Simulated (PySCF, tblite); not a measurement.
# C5H9NP2S, a cluster of ions as drawn: infrared bands, interaction energy, NMR shifts and electronic excitations, part 2 of 4

tblite 0.8.0 and PySCF 2.14.0. Atoms count from 0, parts from 1. The steps go on from the part before.

## 4. Counterpoise and decomposition: PBE0-D3(BJ)/def2-SVP

Job settings and geometry (Å):

```
{"job": {"kind": "inter", "xc": "PBE0", "basis": "def2-SVP", "disp": "d3bj", "pairs": false}, "charge": 0, "multiplicity": 1, "parts": [{"atoms": "0-14", "charge": 1, "multiplicity": 1}, {"atoms": "15-17", "charge": -1, "multiplicity": 1}]}
C     -2.141646    -1.068629     0.304532
C     -1.223029    -0.352735     0.002239
P      0.203373     0.691196    -0.515509
C     -0.769334     2.224017    -0.400923
C      1.197700     0.194685     0.939169
P      2.115263    -1.305891     0.300891
H     -2.951937    -1.685958     0.568838
H      0.251830    -0.017635    -1.703905
H     -1.481732     2.209845    -1.227332
H     -0.144560     3.112147    -0.468888
H     -1.327624     2.204236     0.535480
H      0.549331    -0.041415     1.785828
H      1.918423     0.975870     1.195944
H      0.978447    -2.114746     0.268258
H      2.491192    -1.776736     1.557311
S      3.815210     3.175367    -1.533722
C      2.572338     2.256387    -1.340633
N      1.622970     1.542660    -1.250106
```

Level: PBE0-D3(BJ)/def2-SVP interaction energy, counterpoise and uncorrected, gas phase.

Output:

```text
part 1, own basis, geometry of the cluster
coarse grid: 13176 points
cycle   1  E = -839.2205587223  dE =  8.349e-01  |g| = 4.656e-01  |ddm| = 3.898e+00
cycle   2  E = -839.1878740985  dE =  3.268e-02  |g| = 5.730e-01  |ddm| = 1.410e+00
cycle   3  E = -839.2816431117  dE = -9.377e-02  |g| = 1.380e-01  |ddm| = 7.899e-01
cycle   4  E = -839.2856842872  dE = -4.041e-03  |g| = 5.969e-02  |ddm| = 1.500e-01
cycle   5  E = -839.2865828622  dE = -8.986e-04  |g| = 7.034e-03  |ddm| = 5.569e-02
cycle   6  E = -839.2865980649  dE = -1.520e-05  |g| = 1.743e-03  |ddm| = 1.259e-02
cycle   7  E = -839.2865988932  dE = -8.283e-07  |g| = 5.399e-04  |ddm| = 2.631e-03
final grid: 117032 points
cycle   8  E = -839.3856158739  dE = -2.353e-05  |g| = 7.460e-03  |ddm| = 3.428e-02
cycle   9  E = -839.3856093188  dE =  6.555e-06  |g| = 8.906e-03  |ddm| = 1.604e-02
cycle  10  E = -839.3856308189  dE = -2.150e-05  |g| = 6.336e-04  |ddm| = 9.207e-03
cycle  11  E = -839.3856309377  dE = -1.188e-07  |g| = 1.725e-04  |ddm| = 9.313e-04
cycle  12  E = -839.3856309452  dE = -7.524e-09  |g| = 5.889e-05  |ddm| = 2.259e-04
cycle  13  E = -839.3856309460  dE = -7.110e-10  |g| = 3.516e-05  |ddm| = 8.719e-05
cycle  14  E = -839.3856309463  dE = -3.042e-10  |g| = 8.800e-06  |ddm| = 3.516e-05
converged SCF energy = -839.3856309463

part 2, own basis, geometry of the cluster
coarse grid: 3776 points
cycle   1  E = -490.5525281591  dE =  3.218e-01  |g| = 4.268e-01  |ddm| = 2.356e+00
cycle   2  E = -490.4342822020  dE =  1.182e-01  |g| = 8.260e-01  |ddm| = 1.142e+00
cycle   3  E = -490.5939573357  dE = -1.597e-01  |g| = 1.428e-01  |ddm| = 7.788e-01
cycle   4  E = -490.5994696204  dE = -5.512e-03  |g| = 1.010e-02  |ddm| = 1.693e-01
cycle   5  E = -490.5994935103  dE = -2.389e-05  |g| = 1.761e-03  |ddm| = 1.225e-02
cycle   6  E = -490.5994941802  dE = -6.699e-07  |g| = 6.372e-04  |ddm| = 3.026e-03
final grid: 33952 points
cycle   7  E = -490.6450288662  dE = -1.526e-06  |g| = 4.935e-03  |ddm| = 1.491e-02
cycle   8  E = -490.6450094712  dE =  1.939e-05  |g| = 9.668e-03  |ddm| = 1.562e-02
cycle   9  E = -490.6450348047  dE = -2.533e-05  |g| = 1.842e-03  |ddm| = 1.088e-02
cycle  10  E = -490.6450355264  dE = -7.217e-07  |g| = 2.378e-04  |ddm| = 1.380e-03
cycle  11  E = -490.6450355449  dE = -1.851e-08  |g| = 2.701e-05  |ddm| = 3.788e-04
cycle  12  E = -490.6450355451  dE = -2.058e-10  |g| = 3.507e-06  |ddm| = 3.339e-05
converged SCF energy = -490.6450355451

part 1, own basis, relaxed alone
coarse grid: 13176 points
cycle   1  E = -839.2914424252  dE =  8.165e-01  |g| = 4.082e-01  |ddm| = 3.898e+00
cycle   2  E = -839.2798821677  dE =  1.156e-02  |g| = 4.504e-01  |ddm| = 1.142e+00
cycle   3  E = -839.3308845481  dE = -5.100e-02  |g| = 1.604e-01  |ddm| = 6.179e-01
cycle   4  E = -839.3372912118  dE = -6.407e-03  |g| = 3.722e-02  |ddm| = 1.429e-01
cycle   5  E = -839.3376357221  dE = -3.445e-04  |g| = 5.228e-03  |ddm| = 3.755e-02
cycle   6  E = -839.3376437818  dE = -8.060e-06  |g| = 1.654e-03  |ddm| = 9.639e-03
final grid: 117032 points
cycle   7  E = -839.4362221542  dE = -2.335e-05  |g| = 6.358e-03  |ddm| = 3.173e-02
cycle   8  E = -839.4362209539  dE =  1.200e-06  |g| = 6.734e-03  |ddm| = 1.424e-02
cycle   9  E = -839.4362331152  dE = -1.216e-05  |g| = 9.655e-04  |ddm| = 7.608e-03
cycle  10  E = -839.4362333425  dE = -2.273e-07  |g| = 2.860e-04  |ddm| = 9.476e-04
cycle  11  E = -839.4362333626  dE = -2.006e-08  |g| = 7.868e-05  |ddm| = 3.134e-04
cycle  12  E = -839.4362333643  dE = -1.739e-09  |g| = 1.988e-05  |ddm| = 1.016e-04
cycle  13  E = -839.4362333644  dE = -1.041e-10  |g| = 5.871e-06  |ddm| = 2.695e-05
converged SCF energy = -839.4362333644

part 2, own basis, relaxed alone
coarse grid: 3776 points
cycle   1  E = -490.5601593406  dE =  2.792e-01  |g| = 4.251e-01  |ddm| = 2.359e+00
cycle   2  E = -490.4689131520  dE =  9.125e-02  |g| = 7.674e-01  |ddm| = 1.045e+00
cycle   3  E = -490.6000483331  dE = -1.311e-01  |g| = 1.398e-01  |ddm| = 6.750e-01
cycle   4  E = -490.6053051555  dE = -5.257e-03  |g| = 1.340e-02  |ddm| = 1.709e-01
cycle   5  E = -490.6053281979  dE = -2.304e-05  |g| = 9.612e-03  |ddm| = 2.748e-02
cycle   6  E = -490.6053551015  dE = -2.690e-05  |g| = 1.076e-03  |ddm| = 1.229e-02
cycle   7  E = -490.6053554742  dE = -3.726e-07  |g| = 1.775e-04  |ddm| = 2.225e-03
final grid: 33952 points
cycle   8  E = -490.6510095925  dE = -5.095e-07  |g| = 5.562e-03  |ddm| = 1.559e-02
cycle   9  E = -490.6509903770  dE =  1.922e-05  |g| = 9.823e-03  |ddm| = 1.747e-02
cycle  10  E = -490.6510176112  dE = -2.723e-05  |g| = 1.979e-03  |ddm| = 1.172e-02
cycle  11  E = -490.6510184408  dE = -8.296e-07  |g| = 2.348e-04  |ddm| = 1.403e-03
cycle  12  E = -490.6510184583  dE = -1.747e-08  |g| = 3.243e-05  |ddm| = 3.592e-04
cycle  13  E = -490.6510184586  dE = -2.788e-10  |g| = 2.201e-06  |ddm| = 3.485e-05
converged SCF energy = -490.6510184586

cluster
final grid: 150984 points
cycle   1  E = -1330.2158669531  dE = -1.761e-01  |g| = 3.355e-01  |ddm| = 2.115e+00
cycle   2  E = -1330.1177035606  dE =  9.816e-02  |g| = 7.310e-01  |ddm| = 1.206e+00
cycle   3  E = -1330.2499710115  dE = -1.323e-01  |g| = 1.090e-01  |ddm| = 7.003e-01
cycle   4  E = -1330.2526574475  dE = -2.686e-03  |g| = 3.446e-02  |ddm| = 1.532e-01
cycle   5  E = -1330.2528360846  dE = -1.786e-04  |g| = 2.326e-02  |ddm| = 5.201e-02
cycle   6  E = -1330.2529786449  dE = -1.426e-04  |g| = 4.144e-03  |ddm| = 2.583e-02
cycle   7  E = -1330.2529828756  dE = -4.231e-06  |g| = 1.677e-03  |ddm| = 7.105e-03
cycle   8  E = -1330.2529835642  dE = -6.886e-07  |g| = 5.037e-04  |ddm| = 2.196e-03
cycle   9  E = -1330.2529836423  dE = -7.805e-08  |g| = 8.672e-05  |ddm| = 7.123e-04
cycle  10  E = -1330.2529836442  dE = -1.899e-09  |g| = 3.112e-05  |ddm| = 1.411e-04
cycle  11  E = -1330.2529836443  dE = -1.633e-10  |g| = 2.060e-05  |ddm| = 5.486e-05
converged SCF energy = -1330.2529836443

part 1 in the basis of the cluster
final grid: 150984 points
cycle   1  E = -839.3882034478  dE = -2.574e-03  |g| = 4.877e-03  |ddm| = 4.967e-01
cycle   2  E = -839.3882074833  dE = -4.036e-06  |g| = 4.031e-03  |ddm| = 2.502e-02
cycle   3  E = -839.3882102468  dE = -2.763e-06  |g| = 2.806e-03  |ddm| = 7.574e-03
cycle   4  E = -839.3882120863  dE = -1.840e-06  |g| = 9.374e-04  |ddm| = 2.843e-03
cycle   5  E = -839.3882123194  dE = -2.331e-07  |g| = 1.041e-04  |ddm| = 1.045e-03
cycle   6  E = -839.3882123223  dE = -2.871e-09  |g| = 3.808e-05  |ddm| = 1.796e-04
cycle   7  E = -839.3882123227  dE = -4.318e-10  |g| = 8.745e-06  |ddm| = 5.475e-05
converged SCF energy = -839.3882123227

part 2 in the basis of the cluster
final grid: 150984 points
cycle   1  E = -490.6542911066  dE = -9.253e-03  |g| = 2.929e-02  |ddm| = 5.896e-01
cycle   2  E = -490.6539995367  dE =  2.916e-04  |g| = 4.842e-02  |ddm| = 8.000e-02
cycle   3  E = -490.6545605574  dE = -5.610e-04  |g| = 1.339e-02  |ddm| = 5.391e-02
cycle   4  E = -490.6546006692  dE = -4.011e-05  |g| = 4.066e-03  |ddm| = 1.268e-02
cycle   5  E = -490.6546049873  dE = -4.318e-06  |g| = 1.057e-03  |ddm| = 5.513e-03
cycle   6  E = -490.6546053242  dE = -3.369e-07  |g| = 4.228e-05  |ddm| = 1.779e-03
cycle   7  E = -490.6546053248  dE = -6.214e-10  |g| = 1.274e-05  |ddm| = 1.130e-04
converged SCF energy = -490.6546053248

Interaction energy (kcal/mol)
  counterpoise     -135.430
  uncorrected      -143.054
  dispersion part    -3.549
  deformation        35.147
  binding          -100.283

Decomposition of the uncorrected value (kcal/mol)
  electrostatic    -213.093
  Pauli             207.395
  orbital          -133.808
  dispersion         -3.549

Charge of each part in the cluster: 0.650 -0.650
```

Wall time 1.7 min (1 thread of Intel Xeon Platinum 8488C, shared host); peak memory 0.65 GiB.

Contacts at this geometry (a selection, picked against the atoms' radii; other short pairs can be missing):

```
   atoms  distance (Å)  kind (by distance and angle)  angle (°)
P2···N17          1.81              bonding distance          –
```

The decomposition goes in steps from the parts' own densities: electrostatics between them unchanged, then the rise on making their orbitals orthogonal (called Pauli here; it holds the exchange-correlation between the parts too, so it can be small or negative at long range), then orbital relaxation, then the dispersion term. Charges of the parts share the cluster's density out in proportion to the parts' own densities.

The SCF energies in the log hold no dispersion term; the tabulated energies do.

The parts:

```
part         SMILES  deformation (kcal/mol)  HOMO alone (eV)  charge in the cluster (e)
   1  C#C[PH+](C)CP                   31.40           -11.87                      0.650
   2        N#C[S-]                    3.75            -0.40                     -0.650
```

0.99 electrons are displaced on forming the cluster; the change lies nearest to S15 15 %; N17 12 %; P2 10 %; H7 9 %.

At this geometry P2 and N17 of different parts are bonded (1.81 Å), so this energy is mostly that of cutting a chemical bond between strained fragments, not an intermolecular interaction.

## 5. Shielding tensors: PBE0/pcSseg-1

The job, as its differences from that of step 4:

```diff
@@ -1,2 +1,2 @@
-{"job": {"kind": "inter", "xc": "PBE0", "basis": "def2-SVP", "disp": "d3bj", "pairs": false}, "charge": 0, "multiplicity": 1, "parts": [{"atoms": "0-14", "charge": 1, "multiplicity": 1}, {"atoms": "15-17", "charge": -1, "multiplicity": 1}]}
+{"job": {"kind": "nmr", "xc": "PBE0", "basis": "pcSseg-1"}, "charge": 0, "multiplicity": 1, "parts": [{"atoms": "0-14", "charge": 1, "multiplicity": 1}, {"atoms": "15-17", "charge": -1, "multiplicity": 1}]}
 C     -2.141646    -1.068629     0.304532
```

Method: GIAO PBE0/pcSseg-1 NMR shielding, non-relativistic, gas phase.

Output:

```text
coarse grid: 16944 points
cycle   1  E = -1330.5724192539  dE =  1.323e+00  |g| = 5.419e-01  |ddm| = 4.204e+00
cycle   2  E = -1330.5627187107  dE =  9.701e-03  |g| = 5.910e-01  |ddm| = 1.222e+00
cycle   3  E = -1330.6392403856  dE = -7.652e-02  |g| = 1.313e-01  |ddm| = 5.491e-01
cycle   4  E = -1330.6426717774  dE = -3.431e-03  |g| = 4.921e-02  |ddm| = 1.242e-01
cycle   5  E = -1330.6430634771  dE = -3.917e-04  |g| = 2.464e-02  |ddm| = 6.411e-02
cycle   6  E = -1330.6432265068  dE = -1.630e-04  |g| = 5.236e-03  |ddm| = 2.879e-02
cycle   7  E = -1330.6432344127  dE = -7.906e-06  |g| = 1.196e-03  |ddm| = 7.374e-03
final grid: 150984 points
cycle   8  E = -1330.7005018549  dE = -3.106e-05  |g| = 1.047e-02  |ddm| = 4.850e-02
cycle   9  E = -1330.7004502992  dE =  5.156e-05  |g| = 1.710e-02  |ddm| = 2.522e-02
cycle  10  E = -1330.7005245366  dE = -7.424e-05  |g| = 4.522e-03  |ddm| = 1.923e-02
cycle  11  E = -1330.7005296518  dE = -5.115e-06  |g| = 5.788e-04  |ddm| = 4.251e-03
cycle  12  E = -1330.7005297249  dE = -7.309e-08  |g| = 2.214e-04  |ddm| = 6.947e-04
cycle  13  E = -1330.7005297352  dE = -1.029e-08  |g| = 7.804e-05  |ddm| = 2.283e-04
cycle  14  E = -1330.7005297365  dE = -1.335e-09  |g| = 3.443e-05  |ddm| = 9.756e-05
cycle  15  E = -1330.7005297368  dE = -2.603e-10  |g| = 1.010e-05  |ddm| = 3.142e-05
converged SCF energy = -1330.7005297368

GIAO shielding tensors (ppm)
atom      isotropic    diamagn.    paramagn.     s11        s22        s33       span
  0 C      101.330     259.985    -158.655     23.985     40.335    239.670    215.685
  1 C       84.645     281.028    -196.383    -26.525    -16.855    297.316    323.842
  2 P      487.621     955.141    -467.519    267.243    544.006    651.615    384.373
  3 C      157.517     250.808     -93.291    110.256    173.549    188.747     78.491
  4 C      154.530     256.974    -102.444    101.370    175.558    186.663     85.294
  5 P      510.163     964.401    -454.238    455.962    485.834    588.691    132.729
  6 H       30.094      34.916      -4.822     24.821     25.402     40.058     15.237
  7 H       25.208      25.806      -0.598     19.165     27.613     28.845      9.680
  8 H       28.725      27.330       1.394     25.761     26.991     33.423      7.662
  9 H       29.890      28.638       1.252     24.869     28.975     35.827     10.958
 10 H       29.601      29.357       0.244     25.711     28.563     34.529      8.818
 11 H       29.069      32.489      -3.420     24.847     27.403     34.957     10.109
 12 H       29.651      31.829      -2.178     26.561     27.552     34.840      8.279
 13 H       28.165      29.224      -1.060     22.483     27.957     34.054     11.572
 14 H       28.502      28.829      -0.326     23.150     25.806     36.551     13.401
 15 S      764.340    1056.787    -292.447    647.385    653.791    991.843    344.458
 16 C       49.734     266.241    -216.507    -66.730    -60.534    276.466    343.196
 17 N       89.680     340.438    -250.757    -42.122    -35.161    346.325    388.447

== part 1 alone, relaxed ==
coarse grid: 13176 points
cycle   1  E = -839.6254317765  dE =  8.609e-01  |g| = 4.435e-01  |ddm| = 3.544e+00
cycle   2  E = -839.6124090671  dE =  1.302e-02  |g| = 4.907e-01  |ddm| = 1.132e+00
cycle   3  E = -839.6683120995  dE = -5.590e-02  |g| = 1.606e-01  |ddm| = 5.798e-01
cycle   4  E = -839.6744877799  dE = -6.176e-03  |g| = 4.129e-02  |ddm| = 1.224e-01
cycle   5  E = -839.6748945701  dE = -4.068e-04  |g| = 5.259e-03  |ddm| = 3.859e-02
cycle   6  E = -839.6749020404  dE = -7.470e-06  |g| = 1.919e-03  |ddm| = 1.006e-02
final grid: 117032 points
cycle   7  E = -839.7131474066  dE = -2.739e-05  |g| = 6.568e-03  |ddm| = 3.257e-02
cycle   8  E = -839.7131459310  dE =  1.476e-06  |g| = 7.092e-03  |ddm| = 1.324e-02
cycle   9  E = -839.7131585312  dE = -1.260e-05  |g| = 8.472e-04  |ddm| = 6.981e-03
cycle  10  E = -839.7131586829  dE = -1.518e-07  |g| = 3.790e-04  |ddm| = 8.169e-04
cycle  11  E = -839.7131587166  dE = -3.368e-08  |g| = 9.595e-05  |ddm| = 3.191e-04
cycle  12  E = -839.7131587191  dE = -2.474e-09  |g| = 2.216e-05  |ddm| = 1.130e-04
cycle  13  E = -839.7131587192  dE = -1.223e-10  |g| = 5.842e-06  |ddm| = 2.675e-05
converged SCF energy = -839.7131587192

GIAO shielding tensors (ppm)
atom      isotropic    diamagn.    paramagn.     s11        s22        s33       span
  0 C       65.360     257.271    -191.911    -17.277    -13.647    227.004    244.281
  1 C      122.819     269.586    -146.767     32.759     42.041    293.657    260.898
  2 P      355.234     967.437    -612.203    307.858    354.707    403.138     95.281
  3 C      179.052     253.896     -74.844    172.175    174.520    190.461     18.285
  4 C      172.362     260.490     -88.128    157.354    174.214    185.518     28.165
  5 P      506.663     964.186    -457.524    453.387    477.385    589.216    135.828
  6 H       28.103      32.177      -4.074     23.358     23.473     37.476     14.118
  7 H       25.695      28.151      -2.456     21.542     24.187     31.355      9.813
  8 H       29.275      26.868       2.406     24.437     26.281     37.105     12.668
  9 H       28.867      27.798       1.069     22.648     27.931     36.023     13.375
 10 H       29.521      28.701       0.820     25.323     26.790     36.451     11.127
 11 H       28.353      31.166      -2.813     21.736     27.733     35.591     13.854
 12 H       29.465      31.686      -2.220     24.450     28.103     35.843     11.393
 13 H       28.384      27.911       0.473     22.866     26.570     35.715     12.850
 14 H       27.684      27.059       0.625     22.451     25.070     35.531     13.080

== part 2 alone, relaxed ==
coarse grid: 3776 points
cycle   1  E = -490.7656163225  dE =  2.924e-01  |g| = 4.198e-01  |ddm| = 1.939e+00
cycle   2  E = -490.6810374812  dE =  8.458e-02  |g| = 7.634e-01  |ddm| = 1.187e+00
cycle   3  E = -490.8069195306  dE = -1.259e-01  |g| = 1.449e-01  |ddm| = 6.910e-01
cycle   4  E = -490.8123726337  dE = -5.453e-03  |g| = 1.809e-02  |ddm| = 1.542e-01
cycle   5  E = -490.8124163986  dE = -4.376e-05  |g| = 6.285e-03  |ddm| = 1.661e-02
cycle   6  E = -490.8124232619  dE = -6.863e-06  |g| = 2.914e-03  |ddm| = 7.990e-03
final grid: 33952 points
cycle   7  E = -490.8311832296  dE = -7.568e-06  |g| = 1.702e-03  |ddm| = 1.312e-02
cycle   8  E = -490.8311835842  dE = -3.546e-07  |g| = 1.098e-03  |ddm| = 3.098e-03
cycle   9  E = -490.8311838187  dE = -2.345e-07  |g| = 1.832e-04  |ddm| = 1.288e-03
cycle  10  E = -490.8311838207  dE = -1.947e-09  |g| = 1.475e-04  |ddm| = 2.366e-04
cycle  11  E = -490.8311838258  dE = -5.088e-09  |g| = 1.863e-05  |ddm| = 1.244e-04
cycle  12  E = -490.8311838258  dE = -6.844e-11  |g| = 7.838e-06  |ddm| = 1.832e-05
converged SCF energy = -490.8311838258

GIAO shielding tensors (ppm)
atom      isotropic    diamagn.    paramagn.     s11        s22        s33       span
  0 S      824.540    1057.809    -233.269    704.112    704.113   1065.395    361.283
  1 C       52.112     260.560    -208.448    -68.045    -68.044    292.425    360.469
  2 N       21.824     344.107    -322.283   -140.794   -140.793    347.059    487.852
```

It took 1.8 min on 1 thread of Intel Xeon Platinum 8488C, shared host; peak memory 1 GiB.

The references, computed at this level on geometries of the same kind, shield at (ppm): ¹H TMS 31.72, ¹³C TMS 186.9, ¹⁵N NH3 267.7, ³¹P H3PO4 318.4, ³³S CS2 504. Their shielding less the atom's gives the shift. The references are single molecules in the gas phase, so shifts against H2O, NH3, PH3, H3PO4 or CFCl3 are not on the usual liquid scales and can be off by tens of ppm.

```
atoms                                environment  σ (ppm)  δ (ppm)
  C16                      carbon bonded to N, S     49.7    137.2
   C1                      carbon bonded to C, P     84.6    102.3
   C0                      carbon bonded to C, H    101.3     85.6
   C4                  carbon bonded to 2 P, 2 H    154.5     32.4
   C3                    carbon bonded to P, 3 H    157.5     29.4
   H7  hydrogen on a phosphorus bonded to 3 C, N    25.21     6.51
  H13       hydrogen on a phosphorus bonded to C    28.16     3.55
  H14       hydrogen on a phosphorus bonded to C    28.50     3.21
   H8           hydrogen on a carbon bonded to P    28.72     2.99
  H11         hydrogen on a carbon bonded to 2 P    29.07     2.65
  H10           hydrogen on a carbon bonded to P    29.60     2.12
  H12         hydrogen on a carbon bonded to 2 P    29.65     2.07
   H9           hydrogen on a carbon bonded to P    29.89     1.83
   H6           hydrogen on a carbon bonded to C    30.09     1.62
   P2             phosphorus bonded to 3 C, N, H    487.6   -169.2
   P5                phosphorus bonded to C, 2 H    510.2   -191.8
  S15                         sulfur bonded to C      764     -261
  N17                    nitrogen bonded to C, P     89.7    178.0
```

The run also stored atomic charges by several schemes (e):

```
atoms  Mulliken    IAO  Hirshfeld  ESP fit
   C0     -0.43  -0.23      -0.11    -0.40
   C1     -0.09  -0.38      -0.13    -0.17
   P2      0.77   1.20       0.39     0.71
   C3     -0.41  -0.62      -0.15    -0.73
   C4     -0.58  -0.63      -0.14    -0.41
   P5      0.12   0.20       0.09    -0.24
  S15     -0.08  -0.10      -0.16    -0.15
  C16      0.19   0.04       0.06    -0.03
  N17     -0.69  -0.52      -0.19    -0.23
```

Mayer bond orders: C0–C1 2.70, C1–P2 0.63, P2–C3 1.03, P2–C4 1.00, C4–P5 0.94, S15–C16 1.71, C16–N17 2.18, P2–N17 0.49.

What binding changes (parts relaxed alone, same level, their own basis):

```
atom  σ alone (ppm)  σ in the cluster  shift on binding (ppm)
  P2         355.23            487.62                 -132.39
 N17          21.82             89.68                  -67.86
 S15         824.54            764.34                  +60.20
  C1         122.82             84.65                  +38.17
  C0          65.36            101.33                  -35.97
  H6          28.10             30.09                   -1.99
  H9          28.87             29.89                   -1.02
 H14          27.68             28.50                   -0.82
 H11          28.35             29.07                   -0.72
```

(Part 2 of 4 ends here.)
